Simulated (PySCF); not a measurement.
**CH₈B₃NO: core binding energies at several levels of theory**

Aim: compute the core binding energies of CH₈B₃NO (`BNCBOB`) at several levels, and see how far they spread and what each costs.

Programs: PySCF 2.14.0, with density-fitted response routines of our own. Each step states its level of theory. These are calculated values for one molecule in the gas phase, unless marked as measured. Atoms count from 0, in the outputs and in this text.

## 1. The starting structure

14 atoms, charge 0, multiplicity 1; geometry from: PBE0-D3(BJ)/def2-SVP.

Bonds of the start (Å): B0–N1 1.39, N1–C2 1.45, C2–B3 1.58, B3–O4 1.33, O4–B5 1.34, B0–H6 1.21, B0–H7 1.21, N1–H8 1.01, C2–H9 1.11, C2–H10 1.11, B3–H11 1.21, B5–H12 1.21, B5–H13 1.21.

## 2. Core holes by ΔSCF: SCAN, X2C

What the job is given:

```
{"job": {"kind": "xps"}, "charge": 0, "multiplicity": 1}
B     -2.047559     0.734848    -0.310953
N     -1.044210     0.354376     0.569888
C     -0.501732    -0.970152     0.774598
B      0.997964    -1.176829     0.327339
O      1.646933    -0.186894    -0.289735
B      2.059750     0.896454    -0.952656
H     -2.351256     1.903661    -0.379268
H     -2.589621    -0.113528    -0.984150
H     -0.585272     1.073142     1.119783
H     -0.610493    -1.297928     1.827053
H     -1.104356    -1.695827     0.198357
H      1.583675    -2.218244     0.523485
H      2.597814     1.782854    -0.328200
H      1.900692     0.942044    -2.150638
```

Level: delta-SCF UKS SCAN, pcX-2 on the ionised atom, pcseg-1 elsewhere, spin-free X2C.

Run with:

```
$ OMP_NUM_THREADS=1 python probes_run.py task.json out
```

The driver reads the jobs from task.json and runs them one after another.

Log:

```text
ground state, core basis on atom 0 (B), 155 functions
  cycle   1  E = -247.39888732  |g| = 6.39e-01
  cycle   2  E = -247.17058096  |g| = 1.25e+00
  cycle   3  E = -247.47971943  |g| = 1.89e-01
  cycle   4  E = -247.48770303  |g| = 4.16e-02
  cycle   5  E = -247.48807383  |g| = 2.14e-02
  cycle   6  E = -247.48817502  |g| = 8.08e-03
  cycle   7  E = -247.48819041  |g| = 1.22e-03
  cycle   8  E = -247.48819093  |g| = 5.95e-04
  cycle   9  E = -247.48819138  |g| = 9.78e-05
  E(ground) = -247.50171294 Eh
hole in B 1s of atom 0
  cycle   1  E = -239.90133561  |g| = 1.16e+00
  cycle   2  E = -238.02414849  |g| = 1.75e+00
  cycle   3  E = -240.08416294  |g| = 5.88e-01
  cycle   4  E = -240.24943577  |g| = 3.38e-01
  cycle   5  E = -240.29009115  |g| = 2.09e-01
  cycle   6  E = -240.31089168  |g| = 5.14e-02
  cycle   7  E = -240.31213490  |g| = 3.41e-02
  cycle   8  E = -240.31291114  |g| = 1.37e-02
  cycle   9  E = -240.31336099  |g| = 1.00e-02
  cycle  10  E = -240.31367320  |g| = 5.98e-03
  cycle  11  E = -240.31380237  |g| = 3.51e-03
  cycle  12  E = -240.31382547  |g| = 1.48e-03
  cycle  13  E = -240.31382921  |g| = 8.52e-04
  cycle  14  E = -240.31382998  |g| = 4.96e-04
  E(ion) = -240.32738492 Eh   <S^2> = 0.9275   hole on atom = 1.000   binding energy = 195.223 eV
ground state, core basis on atom 1 (N), 155 functions
  cycle   1  E = -247.50692986  |g| = 7.21e-02
  cycle   2  E = -247.50691429  |g| = 1.24e-02
  cycle   3  E = -247.50684749  |g| = 2.03e-02
  cycle   4  E = -247.50695289  |g| = 2.86e-03
  cycle   5  E = -247.50695491  |g| = 3.82e-04
  E(ground) = -247.51781037 Eh
hole in N 1s of atom 1
  cycle   1  E = -231.90655799  |g| = 1.87e+00
  cycle   2  E = -231.23602294  |g| = 2.10e+00
  cycle   3  E = -232.56450373  |g| = 3.79e-01
  cycle   4  E = -232.60945415  |g| = 9.22e-02
  cycle   5  E = -232.61168823  |g| = 6.04e-02
  cycle   6  E = -232.61302537  |g| = 1.87e-02
  cycle   7  E = -232.61316131  |g| = 5.24e-03
  cycle   8  E = -232.61317521  |g| = 1.25e-03
  cycle   9  E = -232.61317707  |g| = 5.01e-04
  cycle  10  E = -232.61317678  |g| = 1.91e-04
  E(ion) = -232.62307810 Eh   <S^2> = 0.7660   hole on atom = 1.000   binding energy = 405.306 eV
ground state, core basis on atom 2 (C), 155 functions
  cycle   1  E = -247.49453676  |g| = 5.64e-02
  cycle   2  E = -247.49452544  |g| = 1.29e-02
  cycle   3  E = -247.49450622  |g| = 1.60e-02
  cycle   4  E = -247.49456480  |g| = 2.59e-03
  cycle   5  E = -247.49456566  |g| = 2.96e-04
  E(ground) = -247.50734346 Eh
hole in C 1s of atom 2
  cycle   1  E = -236.22402912  |g| = 1.51e+00
  cycle   2  E = -235.15829289  |g| = 2.05e+00
  cycle   3  E = -236.69863938  |g| = 4.33e-01
  cycle   4  E = -236.73961682  |g| = 3.39e-01
  cycle   5  E = -236.78601401  |g| = 8.83e-02
  cycle   6  E = -236.78847736  |g| = 3.91e-02
  cycle   7  E = -236.78908309  |g| = 1.12e-02
  cycle   8  E = -236.78913876  |g| = 4.45e-03
  cycle   9  E = -236.78915162  |g| = 1.58e-03
  cycle  10  E = -236.78915380  |g| = 8.93e-04
  cycle  11  E = -236.78915509  |g| = 2.23e-04
  E(ion) = -236.80047583 Eh   <S^2> = 0.7689   hole on atom = 1.000   binding energy = 291.349 eV
ground state, core basis on atom 3 (B), 155 functions
  cycle   1  E = -247.48896510  |g| = 5.05e-02
  cycle   2  E = -247.48882425  |g| = 3.68e-02
  cycle   3  E = -247.48901770  |g| = 2.40e-02
  cycle   4  E = -247.48912342  |g| = 7.72e-03
  cycle   5  E = -247.48913688  |g| = 9.05e-04
  cycle   6  E = -247.48913864  |g| = 1.91e-04
  E(ground) = -247.50319759 Eh
hole in B 1s of atom 3
  cycle   1  E = -239.84091862  |g| = 1.17e+00
  cycle   2  E = -237.60478184  |g| = 1.95e+00
  cycle   3  E = -240.02769321  |g| = 5.80e-01
  cycle   4  E = -240.20584703  |g| = 3.23e-01
  cycle   5  E = -240.23459231  |g| = 2.01e-01
  cycle   6  E = -240.24922935  |g| = 6.30e-02
  cycle   7  E = -240.25120298  |g| = 2.74e-02
  cycle   8  E = -240.25160431  |g| = 9.36e-03
  cycle   9  E = -240.25167667  |g| = 5.95e-03
  cycle  10  E = -240.25171427  |g| = 3.42e-03
  cycle  11  E = -240.25173761  |g| = 1.64e-03
  cycle  12  E = -240.25174414  |g| = 6.07e-04
  cycle  13  E = -240.25174451  |g| = 2.21e-04
  E(ion) = -240.26598644 Eh   <S^2> = 0.8256   hole on atom = 1.000   binding energy = 196.935 eV
ground state, core basis on atom 4 (O), 155 functions
  cycle   1  E = -247.52445576  |g| = 1.17e-01
  cycle   2  E = -247.52072208  |g| = 1.64e-01
  cycle   3  E = -247.52509901  |g| = 4.46e-02
  cycle   4  E = -247.52544036  |g| = 3.40e-03
  cycle   5  E = -247.52544353  |g| = 4.63e-04
  E(ground) = -247.53490135 Eh
hole in O 1s of atom 4
  cycle   1  E = -226.87467517  |g| = 2.23e+00
  cycle   2  E = -226.30123964  |g| = 2.22e+00
  cycle   3  E = -227.61495769  |g| = 4.47e-01
  cycle   4  E = -227.63297970  |g| = 3.49e-01
  cycle   5  E = -227.69529082  |g| = 8.99e-02
  cycle   6  E = -227.69871231  |g| = 2.58e-02
  cycle   7  E = -227.69908441  |g| = 4.76e-03
  cycle   8  E = -227.69909386  |g| = 2.15e-03
  cycle   9  E = -227.69909638  |g| = 6.01e-04
  cycle  10  E = -227.69909620  |g| = 1.59e-04
  E(ion) = -227.70979917 Eh   <S^2> = 0.7614   hole on atom = 1.000   binding energy = 539.469 eV
ground state, core basis on atom 5 (B), 155 functions
  cycle   1  E = -247.48622699  |g| = 1.30e-01
  cycle   2  E = -247.47784753  |g| = 2.43e-01
  cycle   3  E = -247.48891664  |g| = 1.30e-02
  cycle   4  E = -247.48894479  |g| = 6.38e-03
  cycle   5  E = -247.48895752  |g| = 1.15e-03
  cycle   6  E = -247.48895635  |g| = 2.66e-04
  E(ground) = -247.50302493 Eh
hole in B 1s of atom 5
  cycle   1  E = -239.83970665  |g| = 1.15e+00
  cycle   2  E = -238.18343606  |g| = 1.81e+00
  cycle   3  E = -239.97063078  |g| = 7.04e-01
  cycle   4  E = -240.20471141  |g| = 2.89e-01
  cycle   5  E = -240.21956846  |g| = 2.25e-01
  cycle   6  E = -240.25048347  |g| = 5.58e-02
  cycle   7  E = -240.25220022  |g| = 3.34e-02
  cycle   8  E = -240.25231448  |g| = 3.64e-02
  cycle   9  E = -240.25338781  |g| = 9.29e-03
  cycle  10  E = -240.25346551  |g| = 8.73e-03
  cycle  11  E = -240.25353534  |g| = 2.12e-03
  cycle  12  E = -240.25354059  |g| = 8.89e-04
  cycle  13  E = -240.25354145  |g| = 3.08e-04
  E(ion) = -240.26736764 Eh   <S^2> = 1.0435   hole on atom = 1.000   binding energy = 196.892 eV
```

Run time: 42 s. Hardware: 1 thread of Arm Neoverse V1, shared host; peak memory 0.61 GiB.

Binding energies by hole, beside the orbital energy of the ground state; the difference holds orbital relaxation and, for a density functional, its self-interaction error:

```csv
hole,stands for,environment,ΔSCF (eV),−ε (eV),⟨S²⟩
B1s on B0,B0,"boron bonded to N, 2 H",195.22 (doubtful),179.5,0.927
N1s on N1,N1,"nitrogen bonded to C, B, H",405.31,386.4,0.766
C1s on C2,C2,sp3 CH2 bonded to B and N,291.35,274.3,0.769
B1s on B3,B3,"boron bonded to C, O, H",196.93,181.2,0.826
O1s on O4,O4,oxygen bonded to 2 B,539.47,517.9,0.761
B1s on B5,B5,"boron bonded to O, 2 H",196.89 (doubtful),181.2,1.043
```

Doubtful: the ion did not converge, its hole moved, or its ⟨S²⟩ is well above 0.75.

## 3. Core holes by ΔSCF: B3LYP, X2C

Same as in step 2 but for these lines:

```diff
@@ -1,2 +1,2 @@
-{"job": {"kind": "xps"}, "charge": 0, "multiplicity": 1}
+{"job": {"kind": "xps", "xc": "B3LYP"}, "charge": 0, "multiplicity": 1}
 B     -2.047559     0.734848    -0.310953
```

With the program's defaults for keys left out, this is: delta-SCF UKS B3LYP, pcX-2 on the ionised atom, pcseg-1 elsewhere, spin-free X2C.

Log:

```text
ground state, core basis on atom 0 (B), 155 functions
  cycle   1  E = -247.56056274  |g| = 6.21e-01
  cycle   2  E = -247.39486272  |g| = 1.12e+00
  cycle   3  E = -247.63807017  |g| = 1.15e-01
  cycle   4  E = -247.64094857  |g| = 3.31e-02
  cycle   5  E = -247.64119532  |g| = 1.34e-02
  cycle   6  E = -247.64123492  |g| = 4.07e-03
  cycle   7  E = -247.64123861  |g| = 5.21e-04
  cycle   8  E = -247.64123858  |g| = 1.57e-04
  E(ground) = -247.64091012 Eh
hole in B 1s of atom 0
  cycle   1  E = -240.03898708  |g| = 1.16e+00
  cycle   2  E = -238.25526545  |g| = 1.70e+00
  cycle   3  E = -240.27155784  |g| = 5.39e-01
  cycle   4  E = -240.40977639  |g| = 2.87e-01
  cycle   5  E = -240.44282376  |g| = 1.54e-01
  cycle   6  E = -240.45292421  |g| = 3.57e-02
  cycle   7  E = -240.45339692  |g| = 2.23e-02
  cycle   8  E = -240.45363046  |g| = 5.51e-03
  cycle   9  E = -240.45369406  |g| = 3.24e-03
  cycle  10  E = -240.45374712  |g| = 1.99e-03
  cycle  11  E = -240.45376778  |g| = 7.56e-04
  cycle  12  E = -240.45376869  |g| = 2.44e-04
  E(ion) = -240.45346306 Eh   <S^2> = 0.7937   hole on atom = 1.000   binding energy = 195.580 eV
ground state, core basis on atom 1 (N), 155 functions
  cycle   1  E = -247.65613168  |g| = 5.45e-02
  cycle   2  E = -247.65602550  |g| = 3.09e-02
  cycle   3  E = -247.65607191  |g| = 2.75e-02
  cycle   4  E = -247.65622486  |g| = 2.59e-03
  cycle   5  E = -247.65622747  |g| = 1.85e-04
  E(ground) = -247.65602174 Eh
hole in N 1s of atom 1
  cycle   1  E = -232.06565986  |g| = 1.88e+00
  cycle   2  E = -231.54149460  |g| = 2.04e+00
  cycle   3  E = -232.73605482  |g| = 2.94e-01
  cycle   4  E = -232.76399834  |g| = 5.58e-02
  cycle   5  E = -232.76511080  |g| = 2.04e-02
  cycle   6  E = -232.76527056  |g| = 7.97e-03
  cycle   7  E = -232.76529358  |g| = 2.35e-03
  cycle   8  E = -232.76529640  |g| = 6.21e-04
  cycle   9  E = -232.76529686  |g| = 2.09e-04
  E(ion) = -232.76506533 Eh   <S^2> = 0.7591   hole on atom = 1.000   binding energy = 405.204 eV
ground state, core basis on atom 2 (C), 155 functions
  cycle   1  E = -247.64540753  |g| = 4.52e-02
  cycle   2  E = -247.64530356  |g| = 3.08e-02
  cycle   3  E = -247.64541629  |g| = 1.98e-02
  cycle   4  E = -247.64549562  |g| = 3.72e-03
  cycle   5  E = -247.64549877  |g| = 2.20e-04
  E(ground) = -247.64532939 Eh
hole in C 1s of atom 2
  cycle   1  E = -236.37907813  |g| = 1.52e+00
  cycle   2  E = -235.69069092  |g| = 1.85e+00
  cycle   3  E = -236.89329880  |g| = 3.15e-01
  cycle   4  E = -236.92125630  |g| = 1.99e-01
  cycle   5  E = -236.93610798  |g| = 5.09e-02
  cycle   6  E = -236.93704682  |g| = 1.31e-02
  cycle   7  E = -236.93712286  |g| = 4.44e-03
  cycle   8  E = -236.93713114  |g| = 1.36e-03
  cycle   9  E = -236.93713284  |g| = 4.89e-04
  E(ion) = -236.93694608 Eh   <S^2> = 0.7597   hole on atom = 1.000   binding energy = 291.390 eV
ground state, core basis on atom 3 (B), 155 functions
  cycle   1  E = -247.64204748  |g| = 3.42e-02
  cycle   2  E = -247.64204856  |g| = 1.54e-02
  cycle   3  E = -247.64206625  |g| = 1.31e-02
  cycle   4  E = -247.64209811  |g| = 3.34e-03
  cycle   5  E = -247.64210036  |g| = 2.77e-04
  E(ground) = -247.64196291 Eh
hole in B 1s of atom 3
  cycle   1  E = -239.97890246  |g| = 1.17e+00
  cycle   2  E = -237.91678256  |g| = 1.87e+00
  cycle   3  E = -240.19291848  |g| = 5.49e-01
  cycle   4  E = -240.36067489  |g| = 2.61e-01
  cycle   5  E = -240.38044182  |g| = 1.64e-01
  cycle   6  E = -240.39023341  |g| = 4.26e-02
  cycle   7  E = -240.39109107  |g| = 1.51e-02
  cycle   8  E = -240.39120656  |g| = 4.69e-03
  cycle   9  E = -240.39122606  |g| = 2.50e-03
  cycle  10  E = -240.39123566  |g| = 1.25e-03
  cycle  11  E = -240.39124136  |g| = 4.08e-04
  E(ion) = -240.39117449 Eh   <S^2> = 0.7738   hole on atom = 1.000   binding energy = 197.304 eV
ground state, core basis on atom 4 (O), 155 functions
  cycle   1  E = -247.67365177  |g| = 7.03e-02
  cycle   2  E = -247.67322353  |g| = 6.07e-02
  cycle   3  E = -247.67363957  |g| = 3.62e-02
  cycle   4  E = -247.67385443  |g| = 1.91e-03
  cycle   5  E = -247.67385687  |g| = 3.16e-04
  E(ground) = -247.67384973 Eh
hole in O 1s of atom 4
  cycle   1  E = -227.03687159  |g| = 2.24e+00
  cycle   2  E = -226.77226657  |g| = 2.11e+00
  cycle   3  E = -227.83428849  |g| = 2.84e-01
  cycle   4  E = -227.85292980  |g| = 1.08e-01
  cycle   5  E = -227.85811841  |g| = 3.57e-02
  cycle   6  E = -227.85861977  |g| = 1.01e-02
  cycle   7  E = -227.85866553  |g| = 1.78e-03
  cycle   8  E = -227.85866682  |g| = 5.89e-04
  cycle   9  E = -227.85866683  |g| = 1.67e-04
  E(ion) = -227.85869752 Eh   <S^2> = 0.7564   hole on atom = 1.000   binding energy = 539.198 eV
ground state, core basis on atom 5 (B), 155 functions
  cycle   1  E = -247.64119440  |g| = 7.57e-02
  cycle   2  E = -247.63932243  |g| = 1.23e-01
  cycle   3  E = -247.64201305  |g| = 8.61e-03
  cycle   4  E = -247.64202718  |g| = 2.26e-03
  cycle   5  E = -247.64202887  |g| = 3.76e-04
  E(ground) = -247.64181950 Eh
hole in B 1s of atom 5
  cycle   1  E = -239.97695816  |g| = 1.15e+00
  cycle   2  E = -238.44989604  |g| = 1.75e+00
  cycle   3  E = -240.13293600  |g| = 6.84e-01
  cycle   4  E = -240.34803567  |g| = 2.56e-01
  cycle   5  E = -240.37722766  |g| = 1.50e-01
  cycle   6  E = -240.38579564  |g| = 5.66e-02
  cycle   7  E = -240.38729767  |g| = 2.06e-02
  cycle   8  E = -240.38758855  |g| = 1.00e-02
  cycle   9  E = -240.38777456  |g| = 5.20e-03
  cycle  10  E = -240.38789654  |g| = 3.59e-03
  cycle  11  E = -240.38794741  |g| = 1.98e-03
  cycle  12  E = -240.38795002  |g| = 4.06e-04
  E(ion) = -240.38779537 Eh   <S^2> = 0.8759   hole on atom = 1.000   binding energy = 197.392 eV
```

Wall time 45 s (1 thread of Arm Neoverse V1, shared host); peak memory 0.61 GiB.

Binding energies by hole, beside the orbital energy of the ground state; the difference holds orbital relaxation and, for a density functional, its self-interaction error:

```csv
hole,stands for,environment,ΔSCF (eV),−ε (eV),⟨S²⟩
B1s on B0,B0,"boron bonded to N, 2 H",195.58,183.2,0.794
N1s on N1,N1,"nitrogen bonded to C, B, H",405.20,390.1,0.759
C1s on C2,C2,sp3 CH2 bonded to B and N,291.39,277.7,0.760
B1s on B3,B3,"boron bonded to C, O, H",197.30,184.8,0.774
O1s on O4,O4,oxygen bonded to 2 B,539.20,522.2,0.756
B1s on B5,B5,"boron bonded to O, 2 H",197.39 (doubtful),184.9,0.876
```

Doubtful: the ion did not converge, its hole moved, or its ⟨S²⟩ is well above 0.75.

[end of part 1 of 4]
